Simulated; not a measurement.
# CuRh2: relaxing cell and atoms at 5 GPa, part 2 of 2

The start is CuRh2, a known structure type filled with other elements, at an estimated volume. Where does it settle when we relax cell and atoms at 5 GPa, and what is it like there?

DFT, PBE, no spin polarisation, plane waves, PAW. Relaxing cell and atoms at 5 GPa.

### 3 More of the same log

Output, continued:

```text
SCF iter   8: F=-38858.909653 eV  HF=-38858.909653 eV  |F-HF|=7.28e-12  |Δ(HF+E_count)|=  3.64e-11  Δρ=1.31e-7  dr2=9.65e-12  ethr=1.00e-12  ⟨swp⟩=5.4  Hψ=9480  notcnv=0
SCF 5 converged in 8 iterations: F = -38858.909653 eV  dr2 = 9.65e-12
relax step   5: F+E_penalty+E_count = -38858.90965293 eV  Δ(F+E_penalty+E_count) = -9.950e-3 eV  max|allowed force component| = 1.156e-17 eV/Å  Δτ_max = 0.0000 Å  P = +5.056 GPa  Ω = 88.388 Å³  stress off target by 5.57e-2 GPa  SCF on the basis re-selected at this cell (its energy is not comparable with the rows above)  (8 SCF iters)
basis re-selected at this cell: Δ(F+E_penalty+E_count) = -9.950e-3 eV, ΔP = +0.043 GPa vs the last step (what re-selecting the basis moved, of the pressure what is left beyond the Pulay correction that the steps carried, after the strain that the cell walked since its last selection, with what the two solves' SCF thresholds leave and, on support functions, any second-order correction that the steps lacked; it is no measure of the basis error at this ecutwfc). This SCF's stress stands 5.57e-2 GPa from its target on what of the cell is left free (relax.cell.stress_tol is 5.00e-2 GPa) and its largest allowed force component is 1.16e-17 eV/Å (relax.f_tol is 1.00e-2 eV/Å): not within both, so this SCF does not close the relaxation
Crystal: 6 atoms, lattice volume = 88.412 Å³
iter 1 solved again at ethr=1.06e-9 eV; its pass at ethr=3.10e-3 eV (dr2=1.12e-6 eV) is discarded
SCF iter   1: F=—  HF=-38858.910417 eV  |F-HF|=—  |Δ(HF+E_count)|=         —  Δρ=4.49e-5  dr2=1.20e-6  ethr=1.06e-9  ⟨swp⟩=2.0  Hψ=8418  notcnv=0
preconditioner: auto → Kerker (q_TF=auto, 2.812 Å⁻¹)  [metal: Δε(μ)=0.006 eV  Ē_g=7.049 eV  σ=0.073 eV  W_gap=0.05  n_scr=26 (ndim 8)  ℏωp=30.1 eV  f_vac=0.000  D(μ)=14.78/eV (n_scr^D=258)]
SCF iter   2: F=—  HF=-38858.910416 eV  |F-HF|=—  |Δ(HF+E_count)|=   6.98e-7  Δρ=1.36e-5  dr2=1.71e-7  ethr=1.06e-9  ⟨swp⟩=2.0  Hψ=2619  notcnv=0
SCF iter   3: F=—  HF=-38858.910416 eV  |F-HF|=—  |Δ(HF+E_count)|=   3.71e-8  Δρ=7.05e-6  dr2=4.00e-8  ethr=1.61e-10  ⟨swp⟩=1.1  Hψ=2243  notcnv=0
iter 4 did not close the SCF: its close was put off for the readings that it lacked (scf_convergence_deferred on its scf_iter line)
SCF iter   4: F=-38858.910416 eV  HF=-38858.910416 eV  |F-HF|=1.62e-9  |Δ(HF+E_count)|=   5.22e-9  Δρ=2.03e-6  dr2=4.04e-9  ethr=3.77e-11  ⟨swp⟩=2.0  Hψ=2818  notcnv=0
iter 5 did not close the SCF: its close was put off for the readings that it lacked (scf_convergence_deferred on its scf_iter line)
SCF iter   5: F=-38858.910416 eV  HF=-38858.910416 eV  |F-HF|=2.07e-9  |Δ(HF+E_count)|=  1.82e-10  Δρ=1.37e-6  dr2=2.07e-9  ethr=3.81e-12  ⟨swp⟩=2.3  Hψ=3172  notcnv=0
SCF iter   6: F=-38858.910416 eV  HF=-38858.910416 eV  |F-HF|=6.55e-11  |Δ(HF+E_count)|=  1.53e-10  Δρ=1.70e-7  dr2=4.70e-11  ethr=1.95e-12  ⟨swp⟩=5.0  Hψ=10135  notcnv=0
SCF 6 converged in 6 iterations: F = -38858.910416 eV  dr2 = 4.70e-11
relax step   6: F+E_penalty+E_count = -38858.91041590 eV  Δ(F+E_penalty+E_count) = -7.630e-4 eV  max|allowed force component| = 7.228e-18 eV/Å  Δτ_max = 0.0000 Å  P = +5.001 GPa  Ω = 88.412 Å³  energy of the carried Pulay correction = -1.939e-5 eV  (6 SCF iters, dr2 threshold 7.75e-9 eV, accepted)
iter 1 solved again at ethr=1.97e-7 eV; its pass at ethr=3.10e-3 eV (dr2=2.09e-4 eV) is discarded
SCF iter   1: F=—  HF=-38858.910416 eV  |F-HF|=—  |Δ(HF+E_count)|=         —  Δρ=1.35e-6  dr2=6.60e-10  ethr=1.97e-7  ⟨swp⟩=3.0  Hψ=12843  notcnv=0
eigensolver tolerance schedule: the retry pair's looser diagonalisation over-reported the residual by 316545.26 of it (diagonalisation noise at an unbounded share of the residual, at the tolerance the schedule requests for it); recorded, not acted on — ethr = c·dr2/N_el stays at c = 1.0e-1
SCF iter   2: F=—  HF=-38858.910416 eV  |F-HF|=—  |Δ(HF+E_count)|=   2.99e-7  Δρ=6.80e-7  dr2=1.86e-10  ethr=1.00e-12  ⟨swp⟩=3.2  Hψ=5936  notcnv=0
SCF iter   3: F=—  HF=-38858.910416 eV  |F-HF|=—  |Δ(HF+E_count)|=  2.91e-11  Δρ=4.34e-7  dr2=9.08e-11  ethr=1.00e-12  ⟨swp⟩=1.0  Hψ=2240  notcnv=0
iter 4 did not close the SCF: its close was put off for the readings that it lacked (scf_convergence_deferred on its scf_iter line)
SCF iter   4: F=-38858.910416 eV  HF=-38858.910416 eV  |F-HF|=1.46e-11  |Δ(HF+E_count)|=  7.28e-12  Δρ=1.36e-7  dr2=1.30e-11  ethr=1.00e-12  ⟨swp⟩=1.0  Hψ=2240  notcnv=0
iter 5 did not close the SCF: its close was put off for the readings that it lacked (scf_convergence_deferred on its scf_iter line)
SCF iter   5: F=-38858.910416 eV  HF=-38858.910416 eV  |F-HF|=7.28e-12  |Δ(HF+E_count)|=  7.28e-12  Δρ=7.98e-8  dr2=5.15e-12  ethr=1.00e-12  ⟨swp⟩=1.0  Hψ=2240  notcnv=0
iter 6 did not close the SCF: its close was put off for the readings that it lacked (scf_convergence_deferred on its scf_iter line)
SCF iter   6: F=-38858.910416 eV  HF=-38858.910416 eV  |F-HF|=0.00e0  |Δ(HF+E_count)|=  7.28e-12  Δρ=5.01e-8  dr2=1.93e-12  ethr=1.00e-12  ⟨swp⟩=1.0  Hψ=2240  notcnv=0
iter 7 did not close the SCF: its close was put off for the readings that it lacked (scf_convergence_deferred on its scf_iter line)
SCF iter   7: F=-38858.910416 eV  HF=-38858.910416 eV  |F-HF|=1.46e-11  |Δ(HF+E_count)|=  7.28e-12  Δρ=3.05e-8  dr2=4.53e-13  ethr=1.00e-12  ⟨swp⟩=1.0  Hψ=2240  notcnv=0
SCF iter   8: F=-38858.910416 eV  HF=-38858.910416 eV  |F-HF|=7.28e-12  |Δ(HF+E_count)|=  7.28e-12  Δρ=1.00e-8  dr2=4.33e-14  ethr=1.00e-12  ⟨swp⟩=3.0  Hψ=7796  notcnv=0
SCF 7 converged in 8 iterations: F = -38858.910416 eV  dr2 = 4.33e-14
relax step   7: F+E_penalty+E_count = -38858.91041590 eV  Δ(F+E_penalty+E_count) = -7.276e-11 eV  max|allowed force component| = 6.939e-18 eV/Å  Δτ_max = 0.0000 Å  P = +5.001 GPa  Ω = 88.412 Å³  stress off target by 8.16e-4 GPa  SCF on the basis re-selected at this cell (its energy is not comparable with the rows above)  (8 SCF iters)
basis re-selected at this cell: Δ(F+E_penalty+E_count) = -7.276e-11 eV, ΔP = +0.000 GPa vs the last step (what re-selecting the basis moved, of the pressure what is left beyond the Pulay correction that the steps carried, after the strain that the cell walked since its last selection, with what the two solves' SCF thresholds leave and, on support functions, any second-order correction that the steps lacked; it is no measure of the basis error at this ecutwfc). This SCF's stress stands 8.16e-4 GPa from its target on what of the cell is left free (relax.cell.stress_tol is 5.00e-2 GPa) and its largest allowed force component is 6.94e-18 eV/Å (relax.f_tol is 1.00e-2 eV/Å): within both
SCF converged after 8 iterations
Free energy (F): -38858.910416 eV
Harris-Foulkes:  -38858.910416 eV  (|F-HF|=7.28e-12)
Internal energy: -38858.870489 eV  (E = F + TS)
E sigma→0 (E₀):  -38858.890453 eV
Entropy (-TS):   -0.039927 eV (-6.654 meV/atom)
Fermi energy:    17.632133 eV
--- Per-component energies (eV) ---
  E_band       = -1288.844412
  E_kinetic    = 2895.025708
  E_local      = -15794.001614  (includes V_loc(G=0)·N_el)
  E_nonlocal   = 2217.817430
  E_hartree    = 6372.286578
  E_xc         = -1062.439062
  E_vxc        = -1339.556827  (∫ρ·V_xc dr)
  E_paw        = -17687.407453  (= ΣΔE_a)
  E_vpaw       = -2012.706210  (= ΣTr[D̂ρ^β])
  E_aug_tail   = 0.003960  (compensation charges beyond the density's cutoff)
  E_ewald      = -15800.156035
  E_smearing   = -0.039927  (= −TS)
  E_closure    = 0.000000  (closes the sum)
  Σ components = -38858.910416   (vs F -38858.910416, Δ=0.00e0)
--- Forces (eV/Å), atoms counted from 1 ---
  atom   1  Rh     0.00000000    -0.00000000     0.00000000
  atom   2  Rh     0.00000000     0.00000000    -0.00000000
  atom   3  Rh     0.00000000    -0.00000000    -0.00000000
  atom   4  Rh     0.00000000    -0.00000000     0.00000000
  atom   5  Cu     0.00000000    -0.00000000     0.00000000
  atom   6  Cu     0.00000000     0.00000000    -0.00000000
  max |Σ_I F_I| component: 2.31e-18 eV/Å
--- Stress (GPa, compression-positive) ---
        5.000816       0.000000       0.000000
        0.000000       5.000816       0.000000
        0.000000       0.000000       5.000816
  P = ⅓ Tr σ = 5.0008 GPa (50.008 kbar)
--- Band table (eV; the first three rows and the last of 35) ---
  k-point 0: bands = ["-94.0819", "-94.0813", "-60.8259", "-60.6373", "-60.6373", "-60.6373", "-51.4654", "-51.4654", "-51.4654", "-51.4622", "-51.4622", "-51.4622", "-29.7465", "-28.9491", "-28.9491", "-28.9491", "-28.6278", "-28.6278", "-28.2851", "-28.2851", "-28.2851", "-28.1961", "-28.1961", "-28.1961", "9.9299", "10.8717", "12.2847", "12.2847", "12.2847", "13.4413", "13.4413", "13.5953", "13.5953", "13.5953", "15.3806", "15.3806", "15.6833", "15.6833", "15.6833", "15.6980", "15.6980", "15.6980", "15.8740", "15.8740", "17.3282", "17.3282", "17.3282", "17.5927", "17.5927", "17.5927", "17.7866", "17.7866", "19.8021", "19.8021", "19.8021", "19.8188", "20.6079", "20.6079", "20.6079", "23.1948", "24.4277", "24.7520", "24.7520", "24.7889"]
  k-point 1: bands = ["-94.0818", "-94.0814", "-60.8217", "-60.6416", "-60.6373", "-60.6373", "-51.4654", "-51.4654", "-51.4653", "-51.4623", "-51.4622", "-51.4622", "-29.7230", "-28.9482", "-28.9393", "-28.9393", "-28.6225", "-28.6225", "-28.3129", "-28.2900", "-28.2900", "-28.2074", "-28.2074", "-28.1960", "10.0574", "10.9787", "12.3086", "12.3674", "12.3674", "13.4877", "13.4877", "13.5404", "13.6674", "13.6674", "15.3766", "15.3766", "15.6339", "15.6524", "15.6524", "15.6992", "15.6992", "15.7094", "15.8693", "15.8693", "17.2800", "17.2800", "17.3107", "17.3185", "17.5885", "17.5885", "17.6608", "17.6608", "19.3197", "19.3197", "19.6086", "19.8020", "20.2786", "20.9884", "20.9884", "23.0793", "23.9649", "23.9649", "24.6391", "25.4918"]
  k-point 2: bands = ["-94.0818", "-94.0814", "-60.8101", "-60.6534", "-60.6373", "-60.6373", "-51.4655", "-51.4655", "-51.4652", "-51.4623", "-51.4621", "-51.4621", "-29.6591", "-28.9451", "-28.9139", "-28.9139", "-28.6049", "-28.6049", "-28.3883", "-28.3122", "-28.3122", "-28.2310", "-28.2310", "-28.1960", "10.4055", "11.2893", "12.3855", "12.5865", "12.5865", "13.4154", "13.6050", "13.6050", "13.9059", "13.9059", "15.3485", "15.3485", "15.4310", "15.5643", "15.5643", "15.7083", "15.7083", "15.7532", "15.8457", "15.8457", "16.6689", "17.0676", "17.0676", "17.2939", "17.4280", "17.4280", "17.5921", "17.5921", "18.3834", "18.5686", "18.5686", "19.8018", "20.5453", "21.2648", "21.2648", "22.8515", "23.6794", "23.6794", "24.9982", "26.5118"]
  k-point 34: bands = ["-94.0816", "-94.0815", "-60.7447", "-60.7196", "-60.6373", "-60.6373", "-51.4658", "-51.4657", "-51.4640", "-51.4635", "-51.4618", "-51.4618", "-29.3080", "-29.1749", "-28.7603", "-28.7600", "-28.5897", "-28.5588", "-28.4960", "-28.4559", "-28.3679", "-28.3182", "-28.2914", "-28.2743", "12.3047", "12.8037", "12.9538", "13.0947", "13.5085", "13.6848", "13.7605", "14.0267", "14.2075", "14.3682", "14.5266", "14.7721", "15.0418", "15.0734", "15.3366", "15.3751", "15.4254", "15.6119", "16.0216", "16.0373", "16.1386", "16.1569", "16.4037", "16.4988", "16.5293", "16.7305", "16.9924", "17.0451", "17.6096", "17.6710", "17.8380", "18.5393", "18.8117", "18.8737", "22.9087", "23.4618", "24.4661", "25.2779", "28.4868", "28.4943"]
--- Relaxed structure (5 steps of the walk, 5 accepted, 2 SCFs on fresh bases) ---
  F+E_penalty+E_count = -38858.91041590 eV   max|allowed force component| = 6.939e-18 eV/Å   (the final SCF, on the basis selected at the relaxed cell)
  cell:  # Å, volume = 88.4124 Å³
    - [-6.735444905983858e-34, 3.5358551842115067, 3.5358551842115067]
    - [3.5358551842115067, 4.776911280839616e-34, 3.5358551842115067]
    - [3.5358551842115067, 3.5358551842115067, -2.0859179259666303e-34]
  atoms:
    - { symbol: Rh, position: [0.6249999999999999, 0.6249999999999999, 0.6249999999999999] }
    - { symbol: Rh, position: [0.125, 0.6249999999999999, 0.6249999999999998] }
    - { symbol: Rh, position: [0.6249999999999999, 0.6249999999999999, 0.125] }
    - { symbol: Rh, position: [0.6249999999999999, 0.125, 0.6249999999999998] }
    - { symbol: Cu, position: [-8.812094788861435e-34, 3.7942587384926636e-33, -1.810433377079375e-34] }
    - { symbol: Cu, position: [0.25, 0.25, 0.25] }
--- Löwdin populations: 6 sites ---
  site symbol       q [e]
     0     Rh     17.0956
     1     Rh     17.0956
     2     Rh     17.0956
     3     Rh     17.0956
     4     Cu     18.5272
     5     Cu     18.5272
  spilling = 0.005313 (of n_electrons = 106.000000)
--- Bader charges: 6 sites ---
  site symbol  charge [e]  shift [e]
     0     Rh     -0.1653     0.0000
     1     Rh     -0.1653     0.0000
     2     Rh     -0.1653     0.0000
     3     Rh     -0.1653     0.0000
     4     Cu      0.3306     0.0001
     5     Cu      0.3306     0.0001
  estimated error of the sums over rays = 1.7e-4 e
```

Wall time 51 s (2 threads of Arm Neoverse V2, shared host); peak memory 0.5 GiB.

Step by step:

```csv
step,energy from step 1 (eV/cell),largest force component (eV/Å),pressure (GPa),volume (Å³)
1,0.0000,0.0000,39.73,77.65
2,-1.3807,0.0000,2.44,89.57
3,-1.3616,0.0000,4.45,88.64
4,-1.3543,0.0000,5.01,88.39
5,-1.3643,0.0000,5.06,88.39
6,-1.3650,0.0000,5.00,88.41
7,-1.3650,0.0000,5.00,88.41
```

Step 1 is the start. Steps 5, 7 repeat the geometry before on a plane-wave basis chosen anew for that cell, so the energy can jump there without any move; the table keeps such jumps.

| input's cell | before | after | change |
| --- | --- | --- | --- |
| a (Å) | 4.789 | 5.000 | +4.4 % |
| b (Å) | 4.789 | 5.000 | +4.4 % |
| c (Å) | 4.789 | 5.000 | +4.4 % |
| volume (Å³/atom) | 12.94 | 14.74 | +13.9 % |

With a target pressure of 5 GPa the walk minimises the enthalpy, not the energy.

### 4 Total and projected density of states

Counts of states in windows (eV from the Fermi level; tetrahedra), total and projected:

```csv
from,to,total,Cu s,Cu d,Rh s,Rh d
-4.5,-4.0,3.85,0.29,0.25,0.32,2.96
-4.0,-3.5,4.12,0.06,0.32,0.12,3.58
-3.5,-3.0,4.19,0.06,0.79,0.27,2.99
-3.0,-2.5,5.38,0.08,1.89,0.35,2.95
-2.5,-2.0,6.35,0.05,3.70,0.29,2.13
-2.0,-1.5,9.20,0.03,7.03,0.13,1.95
-1.5,-1.0,4.57,0.02,2.74,0.08,1.69
-1.0,-0.5,5.28,0.04,1.67,0.19,3.33
-0.5,0.0,6.70,0.03,0.87,0.19,5.53
0.0,0.5,3.37,0.04,0.27,0.23,2.79
0.5,1.0,1.28,0.05,0.06,0.16,0.97
1.0,1.5,1.50,0.15,0.04,0.19,1.04
1.5,2.0,1.45,0.21,0.04,0.22,0.86
2.0,2.5,1.22,0.31,0.04,0.26,0.44
2.5,3.0,0.96,0.29,0.03,0.21,0.16
3.0,3.5,0.88,0.09,0.01,0.16,0.15
```

### 5 Atomic charges

By element, from the tables in the log (a charge is positive for electrons lost): Löwdin charges also hold the electrons that the projection spills.

```csv
element,atoms,Bader charge (e),Bader volume (Å³),Löwdin charge (e)
Rh,4,-0.17,15.6,-0.10
Cu,2,+0.33,13.0,+0.47
```

Löwdin charges rest on a small set of atomic orbitals that misses 0.5 % of the electrons, so they need not add up to the cell's charge and can differ from Bader's even in sign.

### 6 Fields in real space

Maps in the plane spanned by b and c at height 0.625 along a (axes of the input's cell), one cell: b runs left to right (15 points from zero), c bottom to top (15 points), 60° apart. Near the nuclei they are pseudo-fields.

Valence density. Ten steps from '0' (0.12 e/Å³) to '9' (14.60 e/Å³), finer at the low end (step k begins (100^(k/10) - 1)/99 of the way up):
```
100000112345422
321001223222222
554211356532224
788522368874225
899852369997324
699973248998523
378874235898632
136664223466521
012333222233321
000112344322110
000001367752100
000001368985200
000000268998410
000000137998520
000000013687531
```

ELF. Ten even steps from '0' (0.16) to '9' (0.78):
```
111101111134211
111111111111111
453110145311112
898411169872114
899831169997113
699971138998311
279972115899511
026652111366411
111211111111111
111111122111011
000111157731110
000011269984111
000001169998311
000001127999511
100001102688411
```

Atoms within 0.2 Å of the plane, in fractions of b and c: Rh at (0.62, 0.62), Rh at (0.62, 0.12), Rh at (0.12, 0.62).

At the density minimum on some short contacts:

```csv
contact,length (Å),minimum at (fraction),density (e/Å³),ELF
Rh1–Rh2,2.500,0.50,0.499,0.25
```

```
fraction  Rh1–Rh2
     0.2     6.88
     0.3      2.5
     0.4     0.75
     0.5    0.499
     0.6     0.75
     0.7      2.5
     0.8     6.88
```

(Smooth valence density in e/Å³ at fractions of each contact.)

### 7 Outcome

This closing draws on all 2 parts.

```
                                                 quantity                                                                      value
                                                    moves                                                                          4
                                             largest move                                                                     0.00 Å
                     space group (0.01 Å), before / after                                                              Fd-3m / Fd-3m
                                                     cell  a = 5.000 Å, b = 5.000 Å, c = 5.000 Å, α = 60.00°, β = 60.00°, γ = 60.00°
                                                   volume                                                    14.74 Å³/atom (+13.9 %)
                                      pressure at the end                                                                   5.00 GPa
                                                character                                                                      metal
density of states, mean within 0.25 eV of the Fermi level                                                         12 per eV per cell
                                            Bader charges                                                       Rh -0.17, Cu +0.33 e
```

**Reading.** The volume grew by 13.9 %, and the atoms end where they began within the cell. The run held to 48 symmetry operations, so a lower structure without them is not ruled out. Bands cross the Fermi level: a metal; within 0.25 eV of the Fermi level the density of states averages 12 per eV per cell, mostly Rh d (84 %). Cu loses most charge (+0.33 e on average) and Rh gains most (-0.17 e).

Limits of this run: many states at the Fermi level without spin polarisation, so a magnetic state may lie lower.
